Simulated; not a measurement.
# Hf2Mg2C3: a trial structure relaxed, part 2 of 4

The task: take a trial cell of Hf2Mg2C3 to zero force and stress.

DFT PBE, scalar-relativistic, plane waves, PAW.

## (3) Coarse relaxation

input.yaml

```yaml
crystal:
  lattice:
    - [4.31445759, 0.0, 0.0]
    - [0.0, 4.31445759, 0.0]
    - [0.0, 0.0, 8.62891518]
  atoms:
    - { symbol: Mg, position: [0.0, 0.0, 0.0] }
    - { symbol: Mg, position: [0.0, 0.0, 0.5] }
    - { symbol: Hf, position: [0.5, 0.5, 0.25] }
    - { symbol: Hf, position: [0.5, 0.5, 0.75] }
    - { symbol: C, position: [0.5, 0.0, 0.0] }
    - { symbol: C, position: [0.5, 0.0, 0.5] }
    - { symbol: C, position: [0.0, 0.5, 0.0] }
basis:
  ecutwfc: 420
kpoints:
  mp_grid: { grid: [4, 4, 2] }
hamiltonian:
  xc: pbe
scf:
  occupations: { method: gaussian, width: 0.1 }
  lower_state_search: "off"
output:
  forces: true
  stress: true
  eigenvalues: true
relax:
  adjacent_minimum: "off"
  f_tol: 0.04
  max_steps: 70
  cell: { stress_tol: 0.4 }
```

On the command line:

```sh
$ dft run input.yaml --threads 1 --pin off --max-ram 2560MiB --backend cpu --events-out ev --progress --plain --runs-dir out
```

The log of the run:

```text
Warning: RAYON_NUM_THREADS=1 ignored (pool sized by the plan → 1); use --threads N
Engine: dft, x86_64-unknown-linux-gnu
Pseudopotentials: kind: paw
Pseudopotential: Mg, paw, valence charge 10, recommended cutoff 420 eV (normal), Mg.paw
Pseudopotential: Hf, paw, valence charge 26, recommended cutoff 420 eV (normal), Hf.paw
Pseudopotential: C, paw, valence charge 4, recommended cutoff 420 eV (normal), C.paw
Functional definition: PBE
  parameter kappa = 0.804
  parameter beta = 0.06672455060314922
  exchange = pbe_x(kappa = kappa, mu = beta*pi^2/3)
  correlation = pbe_c(beta = beta)
Crystal: 7 atoms, lattice volume = 160.623 Å³
Basis set: ecut = 420 eV, 3093 PW (Γ), exchange–correlation on 60×60×120 points (8 copies of the dense FFT grid, shifted against one another)
Bands: 51, of which v1, the nominal top of the filled ones, is band 42 counted from 1 (41 counted from 0)
Symmetry: 8 space group operations
Space group: Pmmm (ITA 47), of the structure as read, at distance tolerance 5.4e-5 Å
k-points: 18 of 32
Non-local potential: Mg, projectors of the file, l = 0: 3, l = 1: 2, l = 2: 1
Non-local potential: Hf, projectors of the file, l = 0: 3, l = 1: 2, l = 2: 2, l = 3: 3
Non-local potential: C, projectors of the file, l = 0: 2, l = 1: 2, l = 2: 1
PAW form: soft (Blöchl's): semilocal exchange-correlation on the pseudo side does not see the compensation charge
PAW one-centre angular grid: Mg, 110 points (default); XC on 64 Gauss nodes
PAW one-centre angular grid: Hf, 590 points (default); XC on 64 Gauss nodes
PAW one-centre angular grid: C, 110 points (default); XC on 64 Gauss nodes
Initial density: superposition of atomic densities (neutral atoms: chi_scale 0, normalization atom), corrected by the library's trained network
Initial wavefunctions: pseudopotential atomic-orbital guess
Functional: x = pbe(κ = 0.804, μ = 0.2195149727645171), c = pbe(β = 0.06672455060314922)
SCF iter   1: F=—  HF=-36031.109386 eV  |F-HF|=—  |Δ(HF+E_count)|=         —  Δρ=1.04e-2  dr2=6.55e-1  ethr=1.77e-3  ⟨swp⟩=5.8  Hψ=3444  notcnv=0
preconditioner: auto → Kerker (q_TF=auto, 2.449 Å⁻¹)  [metal: Δε(μ)=0.029 eV  Ē_g=10.525 eV  σ=0.100 eV  W_gap=0.16  n_scr=38 (ndim 8)  ℏωp=21.1 eV  f_vac=0.000  D(μ)=8.14/eV (n_scr^D=76)]
SCF iter   2: F=—  HF=-36031.075123 eV  |F-HF|=—  |Δ(HF+E_count)|=   3.43e-2  Δρ=3.97e-3  dr2=1.29e-1  ethr=7.79e-4  ⟨swp⟩=1.0  Hψ=1062  notcnv=0
SCF iter   3: F=—  HF=-36031.066909 eV  |F-HF|=—  |Δ(HF+E_count)|=   8.21e-3  Δρ=1.05e-3  dr2=1.28e-2  ethr=1.53e-4  ⟨swp⟩=1.7  Hψ=941  notcnv=0
SCF iter   4: F=—  HF=-36031.066269 eV  |F-HF|=—  |Δ(HF+E_count)|=   6.40e-4  Δρ=6.12e-4  dr2=9.97e-4  ethr=1.52e-5  ⟨swp⟩=2.1  Hψ=1350  notcnv=0
SCF iter   5: F=—  HF=-36031.065681 eV  |F-HF|=—  |Δ(HF+E_count)|=   5.88e-4  Δρ=3.70e-4  dr2=3.38e-4  ethr=1.19e-6  ⟨swp⟩=2.0  Hψ=1608  notcnv=0
SCF iter   6: F=—  HF=-36031.065645 eV  |F-HF|=—  |Δ(HF+E_count)|=   3.68e-5  Δρ=1.01e-4  dr2=4.74e-5  ethr=4.02e-7  ⟨swp⟩=2.0  Hψ=1345  notcnv=0
SCF iter   7: F=—  HF=-36031.065581 eV  |F-HF|=—  |Δ(HF+E_count)|=   6.41e-5  Δρ=4.23e-5  dr2=6.58e-6  ethr=5.64e-8  ⟨swp⟩=2.0  Hψ=1138  notcnv=0  defer=15
SCF iter   8: F=—  HF=-36031.065580 eV  |F-HF|=—  |Δ(HF+E_count)|=   1.63e-7  Δρ=1.59e-5  dr2=1.08e-6  ethr=7.83e-9  ⟨swp⟩=2.0  Hψ=1422  notcnv=0  defer=16
SCF iter   9: F=-36031.065580 eV  HF=-36031.065580 eV  |F-HF|=3.00e-8  |Δ(HF+E_count)|=   6.66e-8  Δρ=3.51e-6  dr2=4.53e-8  ethr=1.19e-10  ⟨swp⟩=7.9  Hψ=3879  notcnv=0
SCF 1 converged in 9 iterations: F = -36031.065580 eV  dr2 = 4.53e-8
relax step   1: F+E_penalty+E_count = -36031.06558032 eV  Δ(F+E_penalty+E_count) = +0.000e0 eV  max|allowed force component| = 1.278e0 eV/Å  Δτ_max = 0.0000 Å  P = -19.785 GPa  Ω = 160.623 Å³  (9 SCF iters, dr2 threshold 1.00e-7 eV, accepted)
Crystal: 7 atoms, lattice volume = 146.340 Å³
Basis set: ecut = 420 eV, 2827 PW (Γ), exchange–correlation on 60×60×120 points (8 copies of the dense FFT grid, shifted against one another)
Initial density: handed on by an earlier stage of this run
Initial wavefunctions: those handed on with the density
iter 1 solved again at ethr=2.01e-3 eV; its pass at ethr=3.10e-3 eV (dr2=1.69e0 eV) is discarded
SCF iter   1: F=—  HF=-36033.504889 eV  |F-HF|=—  |Δ(HF+E_count)|=         —  Δρ=1.83e-2  dr2=1.70e0  ethr=2.01e-3  ⟨swp⟩=1.0  Hψ=4131  notcnv=0
preconditioner: auto → Kerker (q_TF=auto, 2.487 Å⁻¹)  [metal: Δε(μ)=0.015 eV  Ē_g=10.707 eV  σ=0.100 eV  W_gap=0.09  n_scr=38 (ndim 8)  ℏωp=22.1 eV  f_vac=0.000  D(μ)=7.36/eV (n_scr^D=58)]
SCF iter   2: F=—  HF=-36033.410658 eV  |F-HF|=—  |Δ(HF+E_count)|=   9.42e-2  Δρ=7.62e-3  dr2=3.02e-1  ethr=2.01e-3  ⟨swp⟩=1.0  Hψ=918  notcnv=0
SCF iter   3: F=—  HF=-36033.388428 eV  |F-HF|=—  |Δ(HF+E_count)|=   2.22e-2  Δρ=2.15e-3  dr2=2.88e-2  ethr=3.60e-4  ⟨swp⟩=1.7  Hψ=970  notcnv=0
SCF iter   4: F=—  HF=-36033.385153 eV  |F-HF|=—  |Δ(HF+E_count)|=   3.28e-3  Δρ=1.01e-3  dr2=5.16e-3  ethr=3.43e-5  ⟨swp⟩=2.0  Hψ=1422  notcnv=0
SCF iter   5: F=—  HF=-36033.384247 eV  |F-HF|=—  |Δ(HF+E_count)|=   9.06e-4  Δρ=5.23e-4  dr2=6.13e-4  ethr=6.15e-6  ⟨swp⟩=2.0  Hψ=1369  notcnv=0
SCF iter   6: F=—  HF=-36033.384025 eV  |F-HF|=—  |Δ(HF+E_count)|=   2.22e-4  Δρ=1.33e-4  dr2=9.02e-5  ethr=7.29e-7  ⟨swp⟩=2.8  Hψ=1652  notcnv=0
SCF iter   7: F=—  HF=-36033.384012 eV  |F-HF|=—  |Δ(HF+E_count)|=   1.36e-5  Δρ=4.21e-5  dr2=8.38e-6  ethr=1.07e-7  ⟨swp⟩=2.0  Hψ=1390  notcnv=0
SCF iter   8: F=-36033.384009 eV  HF=-36033.384009 eV  |F-HF|=2.49e-7  |Δ(HF+E_count)|=   2.82e-6  Δρ=1.23e-5  dr2=4.83e-7  ethr=8.33e-10  ⟨swp⟩=7.6  Hψ=4930  notcnv=0
SCF 2 converged in 8 iterations: F = -36033.384009 eV  dr2 = 4.83e-7
relax step   2: F+E_penalty+E_count = -36033.38400879 eV  Δ(F+E_penalty+E_count) = -2.318e0 eV  max|allowed force component| = 1.665e0 eV/Å  Δτ_max = 0.0622 Å  P = -19.919 GPa  Ω = 146.340 Å³  energy of the carried Pulay correction = +8.704e-3 eV  (8 SCF iters, dr2 threshold 7.00e-7 eV, accepted)
Crystal: 7 atoms, lattice volume = 133.949 Å³
Basis set: ecut = 420 eV, 2595 PW (Γ), exchange–correlation on 60×60×120 points (8 copies of the dense FFT grid, shifted against one another)
iter 1 solved again at ethr=2.80e-3 eV; its pass at ethr=3.10e-3 eV (dr2=2.35e0 eV) is discarded
SCF iter   1: F=—  HF=-36035.770741 eV  |F-HF|=—  |Δ(HF+E_count)|=         —  Δρ=2.24e-2  dr2=2.36e0  ethr=2.80e-3  ⟨swp⟩=1.0  Hψ=4351  notcnv=0
preconditioner: auto → Kerker (q_TF=auto, 2.524 Å⁻¹)  [metal: Δε(μ)=0.036 eV  Ē_g=10.906 eV  σ=0.100 eV  W_gap=0.20  n_scr=38 (ndim 8)  ℏωp=23.1 eV  f_vac=0.000  D(μ)=7.12/eV (n_scr^D=62)]
SCF iter   2: F=—  HF=-36035.641782 eV  |F-HF|=—  |Δ(HF+E_count)|=   1.29e-1  Δρ=9.21e-3  dr2=4.13e-1  ethr=2.80e-3  ⟨swp⟩=1.1  Hψ=919  notcnv=0
SCF iter   3: F=—  HF=-36035.625792 eV  |F-HF|=—  |Δ(HF+E_count)|=   1.60e-2  Δρ=3.58e-3  dr2=5.71e-2  ethr=4.91e-4  ⟨swp⟩=2.1  Hψ=1572  notcnv=0  defer=1
SCF iter   4: F=—  HF=-36035.597735 eV  |F-HF|=—  |Δ(HF+E_count)|=   2.81e-2  Δρ=1.98e-3  dr2=2.04e-2  ethr=6.80e-5  ⟨swp⟩=2.1  Hψ=1328  notcnv=0  defer=1
SCF iter   5: F=—  HF=-36035.595460 eV  |F-HF|=—  |Δ(HF+E_count)|=   2.28e-3  Δρ=1.16e-3  dr2=2.06e-3  ethr=2.43e-5  ⟨swp⟩=2.0  Hψ=1583  notcnv=0  defer=1
SCF iter   6: F=—  HF=-36035.594460 eV  |F-HF|=—  |Δ(HF+E_count)|=   9.99e-4  Δρ=2.71e-4  dr2=1.49e-4  ethr=2.45e-6  ⟨swp⟩=2.0  Hψ=1649  notcnv=0  defer=1
SCF iter   7: F=—  HF=-36035.594175 eV  |F-HF|=—  |Δ(HF+E_count)|=   2.86e-4  Δρ=1.45e-4  dr2=4.64e-5  ethr=1.78e-7  ⟨swp⟩=2.0  Hψ=1537  notcnv=0  defer=7
SCF iter   8: F=—  HF=-36035.594171 eV  |F-HF|=—  |Δ(HF+E_count)|=   3.75e-6  Δρ=6.16e-5  dr2=8.07e-6  ethr=5.52e-8  ⟨swp⟩=2.0  Hψ=1027  notcnv=0  defer=7
SCF iter   9: F=—  HF=-36035.594168 eV  |F-HF|=—  |Δ(HF+E_count)|=   2.52e-6  Δρ=1.21e-5  dr2=4.79e-7  ethr=8.33e-10  ⟨swp⟩=9.4  Hψ=5104  notcnv=0
SCF iter  10: F=-36035.594168 eV  HF=-36035.594168 eV  |F-HF|=3.95e-8  |Δ(HF+E_count)|=   2.65e-7  Δρ=6.45e-6  dr2=4.96e-8  ethr=5.70e-10  ⟨swp⟩=5.2  Hψ=3522  notcnv=0
SCF 3 converged in 10 iterations: F = -36035.594168 eV  dr2 = 4.96e-8
relax step   3: F+E_penalty+E_count = -36035.59416805 eV  Δ(F+E_penalty+E_count) = -2.210e0 eV  max|allowed force component| = 1.824e0 eV/Å  Δτ_max = 0.0743 Å  P = -18.956 GPa  Ω = 133.949 Å³  energy of the carried Pulay correction = +1.694e-2 eV  (10 SCF iters, dr2 threshold 7.00e-7 eV, accepted)
[... 14 lines left out ...]
relax step   4: F+E_penalty+E_count = -36037.59672609 eV  Δ(F+E_penalty+E_count) = -2.003e0 eV  max|allowed force component| = 1.553e0 eV/Å  Δτ_max = 0.0863 Å  P = -15.844 GPa  Ω = 122.564 Å³  energy of the carried Pulay correction = +2.515e-2 eV  (10 SCF iters, dr2 threshold 7.00e-7 eV, accepted)
[... 14 lines left out ...]
relax step   5: F+E_penalty+E_count = -36038.96922736 eV  Δ(F+E_penalty+E_count) = -1.373e0 eV  max|allowed force component| = 2.700e-1 eV/Å  Δτ_max = 0.0685 Å  P = -10.008 GPa  Ω = 112.589 Å³  energy of the carried Pulay correction = +3.290e-2 eV  (9 SCF iters, dr2 threshold 7.00e-7 eV, accepted)
[... 14 lines left out ...]
relax step   6: F+E_penalty+E_count = -36039.74771861 eV  Δ(F+E_penalty+E_count) = -7.785e-1 eV  max|allowed force component| = 8.387e-1 eV/Å  Δτ_max = 0.0390 Å  P = -3.592 GPa  Ω = 103.674 Å³  energy of the carried Pulay correction = +4.033e-2 eV  (9 SCF iters, dr2 threshold 7.00e-7 eV, accepted)
[... 13 lines left out ...]
relax step   7: F+E_penalty+E_count = -36040.11306910 eV  Δ(F+E_penalty+E_count) = -3.654e-1 eV  max|allowed force component| = 9.108e-2 eV/Å  Δτ_max = 0.1327 Å  P = +0.923 GPa  Ω = 97.613 Å³  energy of the carried Pulay correction = +4.566e-2 eV  (8 SCF iters, dr2 threshold 7.00e-7 eV, accepted)
[... 12 lines left out ...]
relax step   8: F+E_penalty+E_count = -36040.13368202 eV  Δ(F+E_penalty+E_count) = -2.061e-2 eV  max|allowed force component| = 1.669e-1 eV/Å  Δτ_max = 0.0122 Å  P = +0.492 GPa  Ω = 98.634 Å³  energy of the carried Pulay correction = +4.475e-2 eV  (7 SCF iters, dr2 threshold 7.00e-7 eV, accepted)
[... 11 lines left out ...]
relax step   9: F+E_penalty+E_count = -36040.13624293 eV  Δ(F+E_penalty+E_count) = -2.561e-3 eV  max|allowed force component| = 3.189e-2 eV/Å  Δτ_max = 0.0067 Å  P = -0.038 GPa  Ω = 98.815 Å³  energy of the carried Pulay correction = +4.458e-2 eV  (6 SCF iters, dr2 threshold 7.00e-7 eV, accepted)
Basis set: ecut = 420 eV, 1939 PW (Γ), exchange–correlation on 60×54×90 points (8 copies of the dense FFT grid, shifted against one another)
Initial wavefunctions: pseudopotential atomic-orbital guess (no wavefunctions were taken with the density)
iter 1 solved again at ethr=4.53e-8 eV; its pass at ethr=3.10e-3 eV (dr2=3.81e-5 eV) is discarded
SCF iter   1: F=—  HF=-36040.125704 eV  |F-HF|=—  |Δ(HF+E_count)|=         —  Δρ=3.69e-4  dr2=1.96e-5  ethr=4.53e-8  ⟨swp⟩=3.2  Hψ=5882  notcnv=0
preconditioner: auto → Kerker (q_TF=auto, 2.655 Å⁻¹)  [metal: Δε(μ)=0.053 eV  Ē_g=11.421 eV  σ=0.100 eV  W_gap=0.29  n_scr=36 (ndim 8)  ℏωp=26.9 eV  f_vac=0.000  D(μ)=2.17/eV (n_scr^D=14)]
SCF iter   2: F=—  HF=-36040.125701 eV  |F-HF|=—  |Δ(HF+E_count)|=   2.65e-6  Δρ=2.20e-4  dr2=1.34e-5  ethr=2.34e-8  ⟨swp⟩=2.8  Hψ=1721  notcnv=0
SCF iter   3: F=—  HF=-36040.125717 eV  |F-HF|=—  |Δ(HF+E_count)|=   1.57e-5  Δρ=1.25e-4  dr2=3.17e-6  ethr=1.59e-8  ⟨swp⟩=2.0  Hψ=1479  notcnv=0
SCF iter   4: F=—  HF=-36040.125721 eV  |F-HF|=—  |Δ(HF+E_count)|=   4.34e-6  Δρ=4.04e-5  dr2=3.90e-7  ethr=3.77e-9  ⟨swp⟩=2.0  Hψ=1346  notcnv=0
SCF iter   5: F=—  HF=-36040.125722 eV  |F-HF|=—  |Δ(HF+E_count)|=   8.06e-7  Δρ=8.90e-6  dr2=3.59e-8  ethr=4.64e-10  ⟨swp⟩=2.0  Hψ=1642  notcnv=0
SCF iter   6: F=—  HF=-36040.125722 eV  |F-HF|=—  |Δ(HF+E_count)|=   3.60e-8  Δρ=1.99e-6  dr2=6.86e-9  ethr=4.28e-11  ⟨swp⟩=2.0  Hψ=1642  notcnv=0
SCF iter   7: F=-36040.125722 eV  HF=-36040.125722 eV  |F-HF|=9.60e-10  |Δ(HF+E_count)|=  2.18e-10  Δρ=6.38e-7  dr2=1.00e-9  ethr=5.33e-12  ⟨swp⟩=4.3  Hψ=3197  notcnv=0
SCF 10 converged in 7 iterations: F = -36040.125722 eV  dr2 = 1.00e-9
relax step  10: F+E_penalty+E_count = -36040.12572194 eV  Δ(F+E_penalty+E_count) = +1.052e-2 eV  max|allowed force component| = 3.250e-2 eV/Å  Δτ_max = 0.0000 Å  P = -0.162 GPa  Ω = 98.815 Å³  stress off target by 3.13e-1 GPa  SCF on the basis re-selected at this cell (its energy is not comparable with the rows above)  (7 SCF iters)
basis re-selected at this cell: Δ(F+E_penalty+E_count) = +1.052e-2 eV, ΔP = -0.124 GPa vs the last step (what re-selecting the basis moved, of the pressure what is left beyond the Pulay correction that the steps carried, after the strain that the cell walked since its last selection, with what the two solves' SCF thresholds leave and, on support functions, any second-order correction that the steps lacked; it is no measure of the basis error at this ecutwfc). The dense FFT grid was sized anew with the basis: this SCF ran on 30×27×45 points, the steps before it on 30×30×60, so part of this shift can come from that change (see relax.cell in the input reference). This SCF's stress stands 3.13e-1 GPa from its target on what of the cell is left free (relax.cell.stress_tol is 4.00e-1 GPa) and its largest allowed force component is 3.25e-2 eV/Å (relax.f_tol is 4.00e-2 eV/Å): within both
SCF converged after 7 iterations
Free energy (F): -36040.125722 eV
Harris-Foulkes:  -36040.125722 eV  (|F-HF|=9.60e-10)
Internal energy: -36040.114896 eV  (E = F + TS)
E sigma→0 (E₀):  -36040.120309 eV
Entropy (-TS):   -0.010826 eV (-1.547 meV/atom)
Fermi energy:    13.736961 eV
--- Per-component energies (eV) ---
  E_band       = -712.580329
  E_kinetic    = 1250.986060
  E_local      = -15091.845830  (includes V_loc(G=0)·N_el)
  E_nonlocal   = -2217.139739
  E_hartree    = 6671.447487
  E_xc         = -800.144824
  E_vxc        = -783.366880  (∫ρ·V_xc dr)
  E_paw        = -14729.531070  (= ΣΔE_a)
  E_vpaw       = 2785.890385  (= ΣTr[D̂ρ^β])
  E_aug_tail   = 0.000004  (compensation charges beyond the density's cutoff)
  E_ewald      = -11123.886984
  E_smearing   = -0.010826  (= −TS)
  E_closure    = 0.000000  (closes the sum)
  Σ components = -36040.125722   (vs F -36040.125722, Δ=0.00e0)
--- Forces (eV/Å), atoms counted from 1 ---
  atom   1  Mg     0.00000000     0.00000000     0.00000000
  atom   2  Mg    -0.00000000     0.00000000     0.00000000
  atom   3  Hf     0.00000000     0.00000000     0.03249513
  atom   4  Hf     0.00000000     0.00000000    -0.03249513
  atom   5  C      0.00000000     0.00000000     0.00000000
  atom   6  C      0.00000000     0.00000000     0.00000000
  atom   7  C     -0.00000000     0.00000000     0.00000000
  max |Σ_I F_I| component: 1.97e-30 eV/Å
--- Stress (GPa, compression-positive) ---
       -0.178397       0.000000       0.000000
        0.000000      -0.312802       0.000000
        0.000000       0.000000       0.006347
  P = ⅓ Tr σ = -0.1616 GPa (-1.616 kbar)
--- Band table (eV; the first three rows and the last of 18) ---
  k-point 0: bands = ["-61.8354", "-60.1987", "-48.4667", "-48.4259", "-28.6542", "-28.6118", "-28.5059", "-27.0191", "-26.9534", "-26.9326", "-17.4396", "-17.2495", "-17.1690", "-17.0271", "-16.9336", "-16.7499", "1.4497", "1.5375", "1.5516", "1.5534", "1.5618", "1.5635", "1.5638", "1.5718", "1.5831", "1.5918", "1.5981", "1.6207", "1.6388", "1.6534", "1.6721", "3.7723", "5.3184", "8.0264", "9.2590", "9.5778", "10.7682", "10.8933", "11.8223", "11.9435", "12.5457", "14.2311", "14.5575", "14.8581", "15.3846", "16.5703", "17.3472", "17.4885", "18.1350", "18.2345", "18.7140"]
  k-point 1: bands = ["-61.8354", "-60.1987", "-48.4592", "-48.4335", "-28.6541", "-28.6118", "-28.5059", "-27.0193", "-26.9534", "-26.9326", "-17.2680", "-17.2319", "-17.1869", "-17.0043", "-16.9568", "-16.9367", "1.5222", "1.5477", "1.5510", "1.5568", "1.5582", "1.5614", "1.5667", "1.5690", "1.5810", "1.5870", "1.5941", "1.6262", "1.6341", "1.6548", "2.0287", "3.1206", "5.0822", "9.2522", "9.3337", "10.0768", "10.8913", "10.9222", "11.1134", "11.2666", "13.5665", "14.3500", "14.5422", "14.7446", "15.7164", "15.7359", "16.1125", "16.2032", "16.8622", "18.2165", "19.5747"]
  k-point 2: bands = ["-61.8353", "-60.1987", "-48.4658", "-48.4250", "-28.6541", "-28.6129", "-28.5058", "-27.0189", "-26.9544", "-26.9322", "-17.4308", "-17.2458", "-17.1658", "-17.0787", "-16.9779", "-16.7452", "1.5062", "1.5323", "1.5386", "1.5588", "1.5643", "1.5677", "1.5726", "1.5798", "1.5927", "1.5928", "1.5973", "1.6138", "1.6602", "1.6685", "2.2126", "3.7567", "4.7173", "8.8737", "9.6202", "9.9485", "10.4423", "10.7320", "10.9719", "12.6648", "12.8399", "13.2979", "13.3224", "14.6829", "15.2837", "16.1968", "17.3982", "17.4794", "17.5799", "18.0459", "18.8526"]
  k-point 17: bands = ["-61.8353", "-60.1987", "-48.4571", "-48.4314", "-28.6539", "-28.6141", "-28.5061", "-27.0186", "-26.9555", "-26.9325", "-17.2513", "-17.2444", "-17.1981", "-17.0992", "-17.0479", "-16.9220", "1.5381", "1.5439", "1.5477", "1.5478", "1.5587", "1.5640", "1.5660", "1.5794", "1.5839", "1.5894", "1.6251", "1.6326", "1.6419", "1.6533", "3.9872", "3.9946", "4.0111", "8.0900", "8.8409", "9.3433", "10.0695", "11.4209", "11.5475", "12.0007", "12.8507", "13.4765", "14.5615", "15.1630", "15.6100", "15.6121", "16.0152", "16.3819", "17.1593", "19.7403", "19.7690"]
--- Relaxed structure (9 steps of the walk, 9 accepted, 1 SCFs on fresh bases) ---
  F+E_penalty+E_count = -36040.12572194 eV   max|allowed force component| = 3.250e-2 eV/Å   (the final SCF, on the basis selected at the relaxed cell)
  cell:  # Å, volume = 98.8152 Å³
    - [4.289003159413912, 0.0, 0.0]
    - [0.0, 3.762825852120632, 0.0]
    - [0.0, 0.0, 6.122843220557679]
  atoms:
    - { symbol: Mg, position: [1.2794123528453782e-34, -1.22604625688308e-38, 1.1487777281651674e-19] }
    - { symbol: Mg, position: [-4.7476014055818236e-35, -1.22604625688308e-38, 0.5] }
    - { symbol: Hf, position: [0.5, 0.5, 0.23549631044742447] }
    - { symbol: Hf, position: [0.5, 0.5, 0.7645036895525759] }
    - { symbol: C, position: [0.5, -1.22604625688308e-38, 1.1487777281651674e-19] }
    - { symbol: C, position: [0.5, -1.22604625688308e-38, 0.5] }
    - { symbol: C, position: [3.6200280702833214e-35, 0.5, 1.1487777281651674e-19] }
```

Wall time 52 s (1 thread of AMD EPYC 9R14 (Zen 4), shared host); peak memory 0.52 GiB.

Step by step:

| step | E - E(step 1) (eV/cell) | largest force component (eV/Å) | pressure (GPa) | volume (Å³) |
| --- | --- | --- | --- | --- |
| 1 | 0.0000 | 1.2777 | -19.78 | 160.62 |
| 2 | -2.3184 | 1.6648 | -19.92 | 146.34 |
| 3 | -4.5286 | 1.8239 | -18.96 | 133.95 |
| 4 | -6.5311 | 1.5525 | -15.84 | 122.56 |
| 5 | -7.9036 | 0.2700 | -10.01 | 112.59 |
| 6 | -8.6821 | 0.8387 | -3.59 | 103.67 |
| 7 | -9.0475 | 0.0911 | 0.92 | 97.61 |
| 8 | -9.0681 | 0.1669 | 0.49 | 98.63 |
| 9 | -9.0707 | 0.0319 | -0.04 | 98.82 |
| 10 | -9.0601 | 0.0325 | -0.16 | 98.82 |

Step 1 is the start. Step 10 repeats the geometry before it on a plane-wave basis chosen anew for that cell, so its energy need not be comparable with the rows above.

|  | before | after | change |
| --- | --- | --- | --- |
| a (Å) | 4.314 | 4.289 | -0.6 % |
| b (Å) | 4.314 | 3.763 | -12.8 % |
| c (Å) | 8.629 | 6.123 | -29.0 % |
| volume (Å³/atom) | 22.95 | 14.12 | -38.5 % |
| shortest distance (Å) | 2.157 | 1.881 | -12.8 % |
| space group (0.01 Å) | Pmmm | Pmmm | same |

The run keeps the 8 symmetry operations of the start, so it could not have lowered the symmetry.

(Part 2 of 4 ends here.)
